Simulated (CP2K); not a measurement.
# CH2BF2 (SMILES [CH2]B(F)F): AM1, part 2 of 2

CP2K 2026.2. The steps go on from the part before.

## 3. The singlet anion

Input file molecule.pdb:

```
HETATM    1 C    MOL A   1      -0.430   0.633  -0.252  1.00  0.00           C
HETATM    2 B    MOL A   1       0.378  -0.556   0.221  1.00  0.00           B
HETATM    3 F    MOL A   1       0.368  -0.982   1.478  1.00  0.00           F
HETATM    4 F    MOL A   1       1.159  -1.264  -0.584  1.00  0.00           F
HETATM    5 H    MOL A   1      -0.414   0.970  -1.273  1.00  0.00           H
HETATM    6 H    MOL A   1      -1.061   1.199   0.410  1.00  0.00           H
END
```

Input file molecule.inp:

```
&FORCE_EVAL
  METHOD QUICKSTEP
  &DFT
    CHARGE -1
    &QS
      METHOD AM1
      EPS_DEFAULT 1.0E-10
      &SE
        &COULOMB
          CUTOFF [angstrom] 50
          RC_RANGE [angstrom] 0
        &END COULOMB
        &EXCHANGE
          CUTOFF [angstrom] 50
          RC_RANGE [angstrom] 0
        &END EXCHANGE
      &END SE
    &END QS
    &POISSON
      PERIODIC NONE
      POISSON_SOLVER ANALYTIC
    &END POISSON
    &SCF
      SCF_GUESS ATOMIC
      EPS_SCF 1.0E-07
      MAX_SCF 100
      ADDED_MOS 8
      &DIAGONALIZATION
        ALGORITHM STANDARD
      &END DIAGONALIZATION
      &MIXING
        METHOD DIRECT_P_MIXING
        ALPHA 0.4
      &END MIXING
    &END SCF
    &PRINT
      &MOMENTS
        PERIODIC F
        REFERENCE COM
        MAX_MOMENT 1
      &END MOMENTS
      &MO ON
        ENERGIES T
        OCCUPATION_NUMBERS T
        NDIGITS 6
        &EACH
          QS_SCF 0
        &END EACH
        ADD_LAST NUMERIC
      &END MO
      &HIRSHFELD OFF
      &END HIRSHFELD
    &END PRINT
  &END DFT
  &SUBSYS
    &CELL
      ABC 12.2 12.5 12.8
      PERIODIC NONE
    &END CELL
    &TOPOLOGY
      COORD_FILE_NAME molecule.pdb
      COORD_FILE_FORMAT PDB
      CONN_FILE_FORMAT OFF
      &CENTER_COORDINATES
      &END CENTER_COORDINATES
    &END TOPOLOGY
  &END SUBSYS
&END FORCE_EVAL

&GLOBAL
  PROJECT_NAME molecule
  RUN_TYPE ENERGY
  PRINT_LEVEL MEDIUM
&END GLOBAL
```

The run is started by

```sh
$ OMP_NUM_THREADS=1 cp2k.psmp -i molecule.inp > molecule.out 2>&1
```

What it wrote:

```text
CP2K| version string:                                       CP2K version 2026.2
 CP2K| Input file name                                              molecule.inp

 GLOBAL| Basis set file name                                           BASIS_SET
 GLOBAL| Potential file name                                           POTENTIAL
 GLOBAL| Coordinate file name                                       molecule.pdb
 GLOBAL| Method name                                                        CP2K
 GLOBAL| Project name                                                   molecule
 GLOBAL| Run type                                                         ENERGY
 GLOBAL| FFT library                                                       FFTW3
 GLOBAL| Diagonalization library                                       ScaLAPACK
 GLOBAL| Global print level                                               MEDIUM
 GLOBAL| Total number of message passing processes                             1
 GLOBAL| Number of threads for this process                                    1
 GLOBAL| CPU model name            Intel(R) Xeon(R) Platinum 8375C CPU @ 2.90GHz

 CELL| Volume [angstrom^3]:                                          1952.000000
 CELL| Vector a [angstrom]:      12.200     0.000     0.000   |a| =    12.200000
 CELL| Vector b [angstrom]:       0.000    12.500     0.000   |b| =    12.500000
 CELL| Vector c [angstrom]:       0.000     0.000    12.800   |c| =    12.800000
 CELL| Angle (b,c), alpha [degree]:                                    90.000000
 CELL| Angle (a,c), beta  [degree]:                                    90.000000
 CELL| Angle (a,b), gamma [degree]:                                    90.000000
 CELL| Numerically orthorhombic:                                             YES
 CELL| Periodicity                                                          NONE

                                   2008 - 2015

 SEMIEMPIRICAL|                             Coulomb Integral cutoff/taper values
 SEMIEMPIRICAL| Cutoff [a.u.]                                             94.486
 SEMIEMPIRICAL| Taper  [a.u.]                                             94.486
 SEMIEMPIRICAL| Range  [a.u.]                                              0.000

 SEMIEMPIRICAL|                            Exchange Integral cutoff/taper values
 SEMIEMPIRICAL| Cutoff [a.u.]                                             94.486
 SEMIEMPIRICAL| Taper  [a.u.]                                             94.486
 SEMIEMPIRICAL| Range  [a.u.]                                              0.000

 *** WARNING in qs_environment.F:2210 :: More added MOs requested than     ***
 *** available. The full set of unoccupied MOs will be used. Use           ***
 *** 'ADDED_MOS -1' to always use all available MOs and to get rid of this ***
 *** warning.                                                              ***

 ATOMIC KIND INFORMATION

  1. Atomic kind: C                                     Number of atoms:       1

     Orbital Basis Set                                             Carbon_STO-6G

       Number of orbital shell sets:                                           2
       Number of orbital shells:                                               2
       Number of primitive Cartesian functions:                               12
       Number of Cartesian basis functions:                                    4
       Number of spherical basis functions:                                    4
       Norm type:                                                              2

     AE Potential information for                                         Carbon
       Gaussian exponent of the core charge distribution:               3.373250
       Electronic configuration (s p d ...):                       2   2   0   0

  2. Atomic kind: B                                     Number of atoms:       1

     Orbital Basis Set                                              Boron_STO-6G

       Number of orbital shell sets:                                           2
       Number of orbital shells:                                               2
       Number of primitive Cartesian functions:                               12
       Number of Cartesian basis functions:                                    4
       Number of spherical basis functions:                                    4
       Norm type:                                                              2

     AE Potential information for                                          Boron
       Gaussian exponent of the core charge distribution:               2.974420
       Electronic configuration (s p d ...):                       2   1   0   0

  3. Atomic kind: F                                     Number of atoms:       2

     Orbital Basis Set                                           Fluorine_STO-6G

       Number of orbital shell sets:                                           2
       Number of orbital shells:                                               2
       Number of primitive Cartesian functions:                               12
       Number of Cartesian basis functions:                                    4
       Number of spherical basis functions:                                    4
       Norm type:                                                              2

     AE Potential information for                                       Fluorine
       Gaussian exponent of the core charge distribution:               3.858025
       Electronic configuration (s p d ...):                       2   5   0   0

  4. Atomic kind: H                                     Number of atoms:       2

     Orbital Basis Set                                           Hydrogen_STO-6G

       Number of orbital shell sets:                                           1
       Number of orbital shells:                                               1
       Number of primitive Cartesian functions:                                6
       Number of Cartesian basis functions:                                    1
       Number of spherical basis functions:                                    1
       Norm type:                                                              2

     AE Potential information for                                       Hydrogen
       Gaussian exponent of the core charge distribution:              12.500000
       Electronic configuration (s p d ...):                       1   0   0   0

 MOLECULE KIND INFORMATION

 All atoms are their own molecule, skipping detailed information

 TOTAL NUMBERS AND MAXIMUM NUMBERS

  Total number of            - Atomic kinds:                                   4
                             - Atoms:                                          6
                             - Shell sets:                                    10
                             - Shells:                                        10
                             - Primitive Cartesian functions:                 60
                             - Cartesian basis functions:                     18
                             - Spherical basis functions:                     18

  Maximum angular momentum of the orbital basis functions:                     1

 MODULE QUICKSTEP: ATOMIC COORDINATES IN ANGSTROM

   Atom Kind Element         X             Y             Z       Z(eff)     Mass
      1    1 C     6      5.621000      6.915500      6.045500   4.0000  12.0107
      2    2 B     5      6.429000      5.726500      6.518500   3.0000  10.8110
      3    3 F     9      6.419000      5.300500      7.775500   7.0000  18.9984
      4    3 F     9      7.210000      5.018500      5.713500   7.0000  18.9984
      5    4 H     1      5.637000      7.252500      5.024500   1.0000   1.0079
      6    4 H     1      4.990000      7.481500      6.707500   1.0000   1.0079

 SCF PARAMETERS         Density guess:                                    ATOMIC
                        --------------------------------------------------------
                        max_scf:                                             100
                        max_scf_history:                                       0
                        max_diis:                                              4
                        --------------------------------------------------------
                        eps_scf:                                        1.00E-07
                        eps_scf_history:                                0.00E+00
                        eps_diis:                                       1.00E-01
                        eps_eigval:                                     1.00E-05
                        --------------------------------------------------------
                        level_shift [a.u.]:                             0.000000
                        added MOs                                         6    0
                        --------------------------------------------------------
                        Mixing method:                           DIRECT_P_MIXING
                        --------------------------------------------------------
                        No outer SCF

 PW_GRID| Information for grid number                                          1
 PW_GRID| Cutoff [a.u.]                                                      1.0
 PW_GRID| spherical cutoff:                                                   NO
 PW_GRID|   Bounds   1             -6       5                Points:          12
 PW_GRID|   Bounds   2             -6       5                Points:          12
 PW_GRID|   Bounds   3             -6       5                Points:          12
 PW_GRID| Volume element (a.u.^3)   7.623         Volume (a.u.^3)     13172.7491
 PW_GRID| Grid span                                                    FULLSPACE

 POISSON| Solver                                                        ANALYTIC
 POISSON| Periodicity                                                       NONE

 Extrapolation method: initial_guess

 Number of electrons:                                                         24
 Number of occupied orbitals:                                                 12
 Number of molecular orbitals:                                                18

 Number of orbital functions:                                                 18
 Number of independent orbital functions:                                     18

 SCF WAVEFUNCTION OPTIMIZATION

  Step     Update method      Time    Convergence         Total energy    Change
  ------------------------------------------------------------------------------
     1 P_Mix/Diag. 0.40E+00    0.0     0.77576073       -39.5106044534 -3.95E+01
     2 P_Mix/Diag. 0.40E+00    0.0     0.46541277       -41.0500276045 -1.54E+00
     3 P_Mix/Diag. 0.40E+00    0.0     0.27938191       -42.1418946033 -1.09E+00
     4 P_Mix/Diag. 0.40E+00    0.0     0.16778291       -42.8617233701 -7.20E-01
     5 P_Mix/Diag. 0.40E+00    0.0     0.10081881       -43.3189343851 -4.57E-01
     6 P_Mix/Diag. 0.40E+00    0.0     0.06257148       -43.6034470389 -2.85E-01
     7 DIIS/Diag.  0.89E-02    0.0     0.07932723       -43.7784260445 -1.75E-01
     8 DIIS/Diag.  0.10E-02    0.0     0.00511550       -44.0505759350 -2.72E-01
     9 DIIS/Diag.  0.15E-02    0.0     0.00374719       -44.0505494153  2.65E-05
    10 DIIS/Diag.  0.33E-02    0.0     0.00621433       -44.0505103192  3.91E-05
    11 DIIS/Diag.  0.66E-03    0.0     0.00136277       -44.0505837445 -7.34E-05
    12 DIIS/Diag.  0.86E-04    0.0     0.00013401       -44.0505857857 -2.04E-06
    13 DIIS/Diag.  0.38E-04    0.0     0.00015634       -44.0505858437 -5.80E-08
    14 DIIS/Diag.  0.57E-05    0.0     0.00002482       -44.0505858598 -1.61E-08
    15 DIIS/Diag.  0.88E-06    0.0     0.00000237       -44.0505858602 -3.81E-10
    16 DIIS/Diag.  0.16E-06    0.0     0.00000040       -44.0505858602 -8.87E-12
    17 DIIS/Diag.  0.67E-07    0.0     0.00000006       -44.0505858602 -2.42E-13

  *** SCF run converged in    17 steps ***

  Core-core repulsion energy [eV]:                           1303.28505096675485
  Core Hamiltonian energy [eV]:                             -2021.60459533033918
  Two-electron integral energy [eV]:                         -960.71571316824520
  Electronic energy [eV]:                                   -2501.96245191446178

  Total energy [eV]:                                        -1198.67740094770693

  Atomic reference energy [eV]:                              1191.35908715390292
  Heat of formation [kcal/mol]:                              -168.76433866202871

 MO| EIGENVALUES AND OCCUPATION NUMBERS
 MO|
 MO|  Index      Eigenvalue [a.u.]        Eigenvalue [eV]             Occupation
 MO|      1              -1.617694             -44.019692               2.000000
 MO|      2              -1.570260             -42.728944               2.000000
 MO|      3              -0.768445             -20.910461               2.000000
 MO|      4              -0.533654             -14.521472               2.000000
 MO|      5              -0.409292             -11.137400               2.000000
 MO|      6              -0.383198             -10.427343               2.000000
 MO|      7              -0.371326             -10.104299               2.000000
 MO|      8              -0.306850              -8.349821               2.000000
 MO|      9              -0.294350              -8.009677               2.000000
 MO|     10              -0.238126              -6.479734               2.000000
 MO|     11              -0.209103              -5.689977               2.000000
 MO|     12              -0.044707              -1.216533               2.000000
 MO|     13               0.337255               9.177171               0.000000
 MO|     14               0.356551               9.702260               0.000000
 MO|     15               0.435189              11.842095               0.000000
 MO|     16               0.444276              12.089377               0.000000
 MO|     17               0.500864              13.629214               0.000000
 MO|     18               0.506923              13.794085               0.000000
 MO| Sum:                                                              24.000000
 MO| E(Fermi):           -0.044707 a.u.         -1.216533 eV
 MO| Band gap:            0.381962 a.u.         10.393704 eV

 POPULATION ANALYSIS

  # Atom   Element   Kind        Atomic population                    Net charge
       1      C         1                 4.747630                     -0.747630
       2      B         2                 2.856194                      0.143806
       3      F         3                 7.244363                     -0.244363
       4      F         3                 7.243817                     -0.243817
       5      H         4                 0.953938                      0.046062
       6      H         4                 0.954057                      0.045943
 # Total charge                          24.000000                     -1.000000

 SE_DIPOLE| Dipole type                                             non-periodic
 SE_DIPOLE| Moment [a.u.]          -0.69867040       1.02850874      -0.40785671
 SE_DIPOLE| Moment [Debye]         -1.77584285       2.61420821      -1.03666825
 SE_DIPOLE| Derivative [a.u.]       0.00000000       0.00000000       0.00000000

 ENERGY| Total FORCE_EVAL ( QS ) energy [hartree]            -44.050585860185798

 MEMORY| Estimated peak process memory [MiB]                                 187

 -------------------------------------------------------------------------------
 ----                             MULTIGRID INFO                            ----
 -------------------------------------------------------------------------------
 total grid count     :          1806              cutoff [a.u.]            1.00

 -------------------------------------------------------------------------------
 -                                                                             -
 -                                T I M I N G                                  -
 -                                                                             -
 -------------------------------------------------------------------------------
 SUBROUTINE                       CALLS  ASD         SELF TIME        TOTAL TIME
                                MAXIMUM       AVERAGE  MAXIMUM  AVERAGE  MAXIMUM
 CP2K                                 1  1.0    0.006    0.006    0.063    0.063
 qs_energies                          1  2.0    0.000    0.000    0.047    0.047
 scf_env_do_scf                       1  3.0    0.000    0.000    0.045    0.045
 scf_env_do_scf_inner_loop           17  4.0    0.001    0.001    0.045    0.045
 qs_scf_new_mos                      17  5.0    0.000    0.000    0.034    0.034
 calculate_dm_sparse                 17  6.0    0.000    0.000    0.020    0.020
 cp_dbcsr_plus_fm_fm_t               17  7.0    0.000    0.000    0.019    0.019
 dbcsr_multiply_generic              17  8.0    0.001    0.001    0.014    0.014
 make_m2s                            34  9.0    0.000    0.000    0.008    0.008
 qs_ks_update_qs_env                 17  5.0    0.000    0.000    0.008    0.008
 rebuild_ks_matrix                   17  6.0    0.000    0.000    0.007    0.007
 build_se_fock_matrix                17  7.0    0.000    0.000    0.007    0.007
 dbcsr_complete_redistribute         51  8.3    0.002    0.002    0.006    0.006
 qs_init_subsys                       1  2.0    0.001    0.001    0.006    0.006
 build_fock_matrix_coulomb           17  8.0    0.001    0.001    0.006    0.006
 -------------------------------------------------------------------------------

 -------------------------------------------------------------------------------
```

Run time: 1.1 s. Hardware: 1 thread of Intel Xeon Platinum 8375C at 2.90GHz (Ice Lake), shared host; peak memory 0.18 GiB.

## 4. Summary of results

This closing draws on all 2 parts.

At AM1:

| quantity | value |
| --- | --- |
| doublet CH2BF2: total energy | -44.02358 Eh |
| doublet CH2BF2: dipole moment | 1.61 D |
| doublet CH2BF2: HOMO energy (highest over α and β) | -10.72 eV |
| doublet CH2BF2: LUMO energy (lowest over α and β) | -0.41 eV |
| doublet CH2BF2: heat of formation | -151.8 kcal/mol |
| singlet anion: total energy | -44.05059 Eh |
| singlet anion: HOMO energy | -1.22 eV |
| singlet anion: LUMO energy | 9.18 eV |
| singlet anion: HOMO–LUMO gap | 10.39 eV |
| singlet anion: heat of formation | -168.8 kcal/mol |
| vertical electron affinity (to the singlet anion) | 0.735 eV |

At fixed nuclei the extra electron is bound by 0.73 eV (70.9 kJ/mol). A minimal valence basis can't be trusted even for the sign of an electron affinity.
